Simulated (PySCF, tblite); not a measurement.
# C₅H₁₂SeSi: geometry, infrared bands and NMR shifts

Aim: predict the infrared bands and NMR shifts of C₅H₁₂SeSi (`C=C[Se][Si](C)(C)C`).

Programs: tblite 0.8.0 and PySCF 2.14.0, with density-fitted response routines of our own. Each step states its level of theory. These are calculated values for one molecule in the gas phase, unless marked as measured. Atoms count from 0, in the outputs and in this text.

## 1. The starting structure

19 atoms, charge 0, multiplicity 1; geometry from: force field or distance geometry start.

Bonds of the start (Å): C0–C1 1.34, C1–Se2 1.92, Se2–Si3 2.30, Si3–C4 1.85, Si3–C5 1.87, Si3–C6 1.87, C0–H7 1.09, C0–H8 1.08, C1–H9 1.07, C4–H10 1.11, C4–H11 1.11, C4–H12 1.11, C5–H13 1.10, C5–H14 1.11, C5–H15 1.11, C6–H16 1.10, C6–H17 1.12, C6–H18 1.11.

## 2. Relaxing the molecule with GFN2-xTB

The job: settings as JSON, then the geometry in Å.

```
{"job": {"kind": "relax", "xc": "GFN2-xTB", "basis": "xTB"}, "charge": 0, "multiplicity": 1}
C      3.023500     0.381600     0.268200
C      2.286600    -0.053600    -0.767900
Se     1.202800    -1.629500    -0.577400
Si    -0.645900    -0.369900    -0.058400
C     -1.000600     0.848100    -1.404700
C     -0.367900     0.534100     1.552500
C     -2.110800    -1.512100     0.141400
H      2.993800    -0.123600     1.229300
H      3.640500     1.264200     0.158900
H      2.324200     0.458100    -1.706800
H     -0.154300     1.556700    -1.506600
H     -1.927900     1.409400    -1.168000
H     -1.141300     0.309500    -2.360300
H     -1.288600     1.064300     1.842800
H     -0.090400    -0.181500     2.350100
H      0.451900     1.273900     1.438800
H     -2.285600    -2.054800    -0.803000
H     -1.908800    -2.250300     0.955500
H     -3.011400    -0.915400     0.407800
```

Started as:

```bash
$ OMP_NUM_THREADS=1 python probes_run.py task.json out
```

The driver reads the jobs from task.json and runs them one after another.

What it wrote:

```text
step      E/eV     max force
  0    -590.01679    1.917
  1    -590.13379    1.466
  2    -590.17123    0.373
  3    -590.18708    0.280
  4    -590.22589    0.351
  5    -590.23569    0.346
  6    -590.24977    0.188
  7    -590.25340    0.164
  8    -590.25582    0.194
  9    -590.25743    0.153
 10    -590.25919    0.112
 11    -590.26070    0.109
 12    -590.26219    0.112
 13    -590.26361    0.116
 14    -590.26503    0.071
 15    -590.26634    0.087
 16    -590.26759    0.116
 17    -590.26891    0.151
 18    -590.27022    0.130
 19    -590.27130    0.078
 20    -590.27206    0.065
 21    -590.27259    0.081
 22    -590.27310    0.086
 23    -590.27366    0.075
 24    -590.27417    0.051
 25    -590.27453    0.049
 26    -590.27479    0.043
 27    -590.27505    0.047
 28    -590.27530    0.046
 29    -590.27552    0.039
 30    -590.27567    0.037
 31    -590.27578    0.032
 32    -590.27587    0.023
 33    -590.27596    0.024
 34    -590.27605    0.025
 35    -590.27617    0.036
 36    -590.27633    0.049
 37    -590.27657    0.053
 38    -590.27694    0.067
 39    -590.27742    0.081
 40    -590.27795    0.075
 41    -590.27840    0.053
 42    -590.27870    0.042
 43    -590.27890    0.032
 44    -590.27906    0.026
 45    -590.27918    0.020
 46    -590.27925    0.015
 47    -590.27930    0.014
 48    -590.27933    0.015
 49    -590.27938    0.026
 50    -590.27945    0.035
 51    -590.27955    0.034
 52    -590.27965    0.028
 53    -590.27975    0.027
 54    -590.27987    0.032
 55    -590.28002    0.041
 56    -590.28014    0.032
 57    -590.28020    0.016
 58    -590.28024    0.016
 59    -590.28027    0.019
 60    -590.28033    0.029
 61    -590.28042    0.030
 62    -590.28050    0.020
 63    -590.28055    0.021
 64    -590.28059    0.017
 65    -590.28064    0.024
 66    -590.28070    0.022
 67    -590.28076    0.021
 68    -590.28082    0.026
 69    -590.28093    0.032
 70    -590.28118    0.058
 71    -590.28169    0.094
 72    -590.28247    0.117
 73    -590.28358    0.096
 74    -590.28501    0.101
 75    -590.28611    0.077
 76    -590.28313    0.484
 77    -590.28809    0.134
 78    -590.28952    0.176
 79    -590.29191    0.228
 80    -590.29437    0.147
 81    -590.29813    0.105
 82    -590.29892    0.152
 83    -590.29591    0.327
 84    -590.30023    0.061
 85    -590.30085    0.058
 86    -590.30059    0.252
 87    -590.30222    0.059
 88    -590.30275    0.062
 89    -590.30398    0.170
 90    -590.30528    0.107
 91    -590.30597    0.053
 92    -590.30793    0.154
 93    -590.30912    0.134
 94    -590.31038    0.142
 95    -590.31137    0.101
 96    -590.31250    0.210
 97    -590.31395    0.176
 98    -590.31554    0.071
 99    -590.31674    0.099
100    -590.31796    0.132
101    -590.31919    0.063
102    -590.31962    0.057
103    -590.31987    0.033
104    -590.32005    0.061
105    -590.32036    0.040
106    -590.32069    0.035
107    -590.32091    0.030
108    -590.32118    0.036
109    -590.32145    0.036
110    -590.32168    0.034
111    -590.32185    0.033
112    -590.32191    0.033
113    -590.32200    0.020
114    -590.32206    0.016
115    -590.32216    0.024
116    -590.32226    0.034
117    -590.32239    0.043
118    -590.32255    0.042
119    -590.32276    0.041
120    -590.32299    0.038
121    -590.32316    0.039
122    -590.32333    0.041
123    -590.32350    0.049
124    -590.32397    0.057
125    -590.32437    0.061
126    -590.32508    0.050
127    -590.32596    0.036
128    -590.32628    0.035
129    -590.32618    0.089
130    -590.32654    0.022
131    -590.32661    0.019
132    -590.32672    0.018
133    -590.32674    0.011
134    -590.32678    0.012
135    -590.32681    0.011
136    -590.32685    0.011
137    -590.32688    0.008
```

Relaxation path: (not every step is listed)

```tsv
step	energy from step 0 (eV)	largest force (eV/Å)
0	0.0000	1.9168
1	-0.1170	1.4662
2	-0.1544	0.3733
3	-0.1703	0.2802
4	-0.2091	0.3506
5	-0.2189	0.3457
6	-0.2330	0.1876
7	-0.2366	0.1635
8	-0.2390	0.1936
20	-0.2553	0.0653
32	-0.2591	0.0230
44	-0.2623	0.0255
56	-0.2633	0.0320
68	-0.2640	0.0265
80	-0.2776	0.1466
92	-0.2911	0.1536
104	-0.3033	0.0609
116	-0.3055	0.0345
128	-0.3095	0.0348
132	-0.3099	0.0177
133	-0.3099	0.0107
134	-0.3100	0.0116
135	-0.3100	0.0112
136	-0.3101	0.0108
137	-0.3101	0.0077
```

Close pairs (by a distance rule), those that changed most:

```tsv
bond	before (Å)	after (Å)	change (Å)
Si3–C4	1.850	1.911	+0.062
Si3–C5	1.868	1.910	+0.042
Se2–Si3	2.296	2.338	+0.041
Si3–C6	1.868	1.902	+0.034
C6–H17	1.117	1.086	-0.032
C6–H18	1.113	1.085	-0.028
C4–H11	1.109	1.085	-0.024
C5–H15	1.110	1.087	-0.023
```

The next job starts from the end point, and lists it.

## 3. Infrared spectrum with GFN2-xTB

The job: settings as JSON, then the geometry in Å.

```
{"job": {"kind": "ir", "xc": "GFN2-xTB", "basis": "xTB"}, "charge": 0, "multiplicity": 1}
C      3.670459     0.068312    -0.183949
C      2.351419     0.124393    -0.239479
Se     1.225968    -1.406286    -0.144129
Si    -0.811447    -0.275840     0.044655
C     -1.051410     0.848094    -1.482764
C     -0.779721     0.771196     1.641959
C     -2.121855    -1.652920     0.116809
H      4.194307    -0.865782    -0.070759
H      4.272481     0.959507    -0.250033
H      1.821447     1.058674    -0.356188
H     -0.430051     1.737194    -1.426853
H     -2.083466     1.174411    -1.562446
H     -0.795056     0.323080    -2.398510
H     -1.625845     1.449803     1.684877
H     -0.813390     0.136596     2.522625
H      0.127787     1.365663     1.703341
H     -2.190951    -2.172610    -0.833765
H     -1.870024    -2.386499     0.876708
H     -3.100458    -1.247737     0.350440
```

What it wrote:

```text
mode    cm-1     km/mol
  1      12.1      0.28
  2      36.0      0.63
  3      82.0      0.24
  4      86.3      0.22
  5      88.7      0.12
  6      95.7      0.08
  7     130.6      0.88
  8     140.3      0.05
  9     162.8      5.09
 10     180.0      7.18
 11     196.1      6.19
 12     299.2     41.19
 13     335.2     15.27
 14     529.7      0.87
 15     564.7      7.24
 16     636.0     33.28
 17     729.3     16.00
 18     741.7      7.62
 19     773.3      0.22
 20     788.2      2.22
 21     794.4      4.30
 22     848.2    170.35
 23     850.1    121.16
 24     852.1     44.50
 25     854.1    359.45
 26     978.3     27.93
 27     992.2      1.88
 28    1227.9     59.99
 29    1361.9     20.87
 30    1362.7     20.92
 31    1364.9      4.08
 32    1378.9      5.53
 33    1469.6      0.36
 34    1471.6      0.49
 35    1472.7      0.44
 36    1475.0      0.93
 37    1477.7      1.01
 38    1477.9      0.37
 39    1636.3     70.56
 40    3033.3     11.40
 41    3036.4     30.41
 42    3037.6     12.08
 43    3040.3      1.61
 44    3042.8      6.61
 45    3043.6      3.72
 46    3045.3     17.49
 47    3046.8     34.33
 48    3047.6     21.50
 49    3053.5     56.62
 50    3091.1     13.65
 51    3123.0     28.36
```

The strongest bands and the atoms that carry them (share of the mass-weighted mode):

```tsv
cm⁻¹	km/mol	atoms
299	41.2	Si3 41 %, C0 18 %, C1 11 %
848	170.3	H16 20 %, Si3 19 %, H17 18 %
850	121.2	Si3 17 %, H8 16 %, H10 13 %
852	44.5	H8 42 %, C0 14 %
854	359.4	H18 19 %, H13 14 %, H11 13 %
1228	60.0	H9 73 %
1636	70.6	C0 49 %, C1 43 %
3054	56.6	H18 81 %
```

## 4. NMR shieldings: PBE0/pcSseg-1

Settings changed since step 3:

```diff
@@ -1,2 +1,2 @@
-{"job": {"kind": "ir", "xc": "GFN2-xTB", "basis": "xTB"}, "charge": 0, "multiplicity": 1}
+{"job": {"kind": "nmr", "xc": "PBE0", "basis": "pcSseg-1"}, "charge": 0, "multiplicity": 1}
 C      3.670459     0.068312    -0.183949
```

Method: GIAO PBE0/pcSseg-1 NMR shielding, non-relativistic, gas phase.

What it wrote:

```text
coarse grid: 69312 points
cycle   1  E = -2887.8072844830  dE = -6.262e-01  |g| = 8.412e-01  |ddm| = 3.996e+00
cycle   2  E = -2887.7966348275  dE =  1.065e-02  |g| = 6.886e-01  |ddm| = 8.895e-01
cycle   3  E = -2887.8855554326  dE = -8.892e-02  |g| = 1.495e-01  |ddm| = 6.097e-01
cycle   4  E = -2887.8908827340  dE = -5.327e-03  |g| = 5.729e-02  |ddm| = 2.119e-01
cycle   5  E = -2887.8917743327  dE = -8.916e-04  |g| = 1.265e-02  |ddm| = 5.819e-02
cycle   6  E = -2887.8918117441  dE = -3.741e-05  |g| = 3.950e-03  |ddm| = 1.575e-02
cycle   7  E = -2887.8918156668  dE = -3.923e-06  |g| = 8.898e-04  |ddm| = 4.884e-03
final grid: 145504 points
cycle   8  E = -2887.8918300539  dE = -3.097e-08  |g| = 1.154e-03  |ddm| = 3.674e-03
cycle   9  E = -2887.8918296787  dE =  3.753e-07  |g| = 1.664e-03  |ddm| = 2.359e-03
cycle  10  E = -2887.8918303441  dE = -6.654e-07  |g| = 2.077e-04  |ddm| = 1.470e-03
cycle  11  E = -2887.8918303542  dE = -1.012e-08  |g| = 1.949e-05  |ddm| = 1.549e-04
cycle  12  E = -2887.8918303543  dE = -1.087e-10  |g| = 8.491e-06  |ddm| = 3.258e-05
converged SCF energy = -2887.8918303543

GIAO shielding tensors (ppm)
atom      isotropic    diamagn.    paramagn.     s11        s22        s33       span
  0 C       62.036     251.774    -189.738    -56.869     84.335    158.642    215.512
  1 C       46.308     259.073    -212.765    -64.175     49.842    153.258    217.433
  2 Se    1725.147    3003.564   -1278.417   1286.286   1685.932   2203.222    916.936
  3 Si     319.958     880.244    -560.286    293.498    326.950    339.426     45.928
  4 C      183.619     255.371     -71.752    169.330    186.609    194.917     25.588
  5 C      183.313     255.403     -72.089    172.858    184.324    192.758     19.900
  6 C      186.765     254.265     -67.500    182.113    183.977    194.204     12.091
  7 H       25.998      30.729      -4.731     22.039     23.923     32.033      9.995
  8 H       25.825      29.073      -3.248     21.471     24.466     31.539     10.069
  9 H       25.314      34.710      -9.396     21.087     23.532     31.322     10.235
 10 H       31.072      32.745      -1.673     26.638     29.562     37.017     10.380
 11 H       31.417      30.744       0.673     26.811     28.480     38.960     12.149
 12 H       31.302      31.542      -0.240     26.641     29.328     37.938     11.297
 13 H       31.568      31.050       0.518     26.890     28.573     39.242     12.352
 14 H       31.365      31.301       0.065     27.266     28.620     38.211     10.945
 15 H       31.136      32.989      -1.853     26.130     30.539     36.737     10.607
 16 H       31.323      30.580       0.744     26.759     29.052     38.160     11.401
 17 H       31.365      30.823       0.543     26.348     29.661     38.087     11.739
 18 H       31.487      29.843       1.644     26.832     28.452     39.179     12.347
```

Run time: 96 s. Hardware: 1 thread of Intel Xeon at 2.50GHz, shared host; peak memory 1 GiB.

Shifts follow as δ = σ(reference) − σ, with reference shieldings (ppm) from runs at the same level and on the same kind of geometry: ¹H TMS 31.72, ¹³C TMS 186.9, ²⁹Si TMS 349.2, ⁷⁷Se Me2Se 1758. The references are single molecules in the gas phase. Atoms listed in one row are averaged.

```tsv
atoms	environment	σ (ppm)	δ (ppm)
C1	alkene CH	46.3	140.6
C0	terminal =CH2 carbon	62.0	124.9
C4, C5, C6	methyl carbon bonded to Si	184.6	2.4
H9	hydrogen on an alkene CH	25.31	6.40
H8	hydrogen on a terminal =CH2 carbon	25.83	5.89
H7	hydrogen on a terminal =CH2 carbon	26.00	5.72
H10, H11, H12, H13, H14 and 4 more	hydrogen on a methyl carbon bonded to Si	31.34	0.38
Se2	selenium bonded to C, Si	1725	33
Si3	silicon bonded to 3 C, Se	320.0	29.2
```

Charges from the same density, by scheme (e):

```tsv
atoms	Mulliken	IAO	Hirshfeld	ESP fit
C0	-0.12	-0.33	-0.12	-0.46
C1	-0.31	-0.26	-0.08	-0.14
Se2	-0.30	-0.08	-0.05	-0.25
Si3	0.89	0.95	0.38	0.76
C4, C5, C6	-0.61	-0.72	-0.22	-0.64
```

Mayer bond orders: C0–C1 1.93, C1–Se2 1.05, Se2–Si3 0.88, Si3–C4 0.96, Si3–C5 0.97, Si3–C6 0.98.

## 5. What came out

| quantity | value |
| --- | --- |
| strongest single infrared mode (GFN2-xTB) | 854 cm⁻¹, 359 km/mol |
| zero-point energy (GFN2-xTB) | 95.2 kcal/mol |
| ¹³C shifts against TMS (PBE0/pcSseg-1, means over atoms taken as alike) | 140.6, 124.9, 2.4 ppm |
| ¹H shifts against TMS (PBE0/pcSseg-1, means over atoms taken as alike) | 6.40, 5.89, 5.72, 0.38 ppm |
| ⁷⁷Se shifts against Me2Se (PBE0/pcSseg-1) | 33 ppm |
| ²⁹Si shifts against TMS (PBE0/pcSseg-1) | 29.2 ppm |

In words: The optimisation took 137 steps and gained 0.310 eV; among the close pairs (by a distance rule), Si3–C4 changed most, from 1.850 to 1.911 Å. All 51 modes are real, so the xTB geometry is a minimum. GFN2-xTB is a fitted tight-binding method: band positions and strengths are rough. Its intensities can rank the bands wrongly. C1 (alkene CH) lies farthest downfield among carbon, at 140.6 ppm; the olefinic region. H9 (hydrogen on an alkene CH) lies farthest downfield among hydrogen, at 6.40 ppm; attached to an sp2 carbon and in the plane of the double bond. At PBE0/pcSseg-1: The widest tensor belongs to Se2: span 917 ppm, with a paramagnetic part of -1278 ppm. Spin-orbit coupling is left out, which matters for shieldings and couplings at and beside the heavy atoms.
